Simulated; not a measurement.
# CHGeP (triplet): relaxing a cheap start

Program: an electronic-structure code, Gaussian basis. Level of theory: UKS PBE0/def2-TZVP. These are calculated values, not measurements.

## Step 1: Starting geometry

4 atoms, charge 0, spin multiplicity 3.

Atoms are counted from 1 here; the program's logs count them from 0.

Bond lengths: C1–Ge2 1.786 Å, C1–H4 1.077 Å, Ge2–P3 2.187 Å. Angles: Ge2–C1–H4 133.5°, C1–Ge2–P3 132.7°.

The start was built by rule and, where that kept it together, relaxed with GFN2-xTB. Sticks and bond lists go by distance. No spin-orbit coupling is included. 

## Step 2: The run

Contents of in.yaml:

```yaml
crystal:
  periodic: [false, false, false]
  atoms:
    - {symbol: C, position_ang: [-1.995027, -0.308227, -0.003259]}
    - {symbol: Ge, position_ang: [-0.325036, 0.325529, 0.002659]}
    - {symbol: P, position_ang: [1.632375, -0.649087, -0.004986]}
    - {symbol: H, position_ang: [-2.964992, 0.158972, 0.000396]}
basis:
  gaussian: {orbitals: def2-TZVP}
magnetization: {spin_polarized: true, initial_magnetization: 2}
hamiltonian: {xc: pbe0}
relax: {f_tol: 0.004, max_steps: 80}
```

Command:

```
dft run in.yaml --threads 1 --pin off --events-out ev --progress --plain --max-ram 2176MiB
```

Q: Estimate wall time and peak memory on 1 thread of Arm Neoverse V1, shared host.

About 67 s, with a peak of 0.3 GiB.
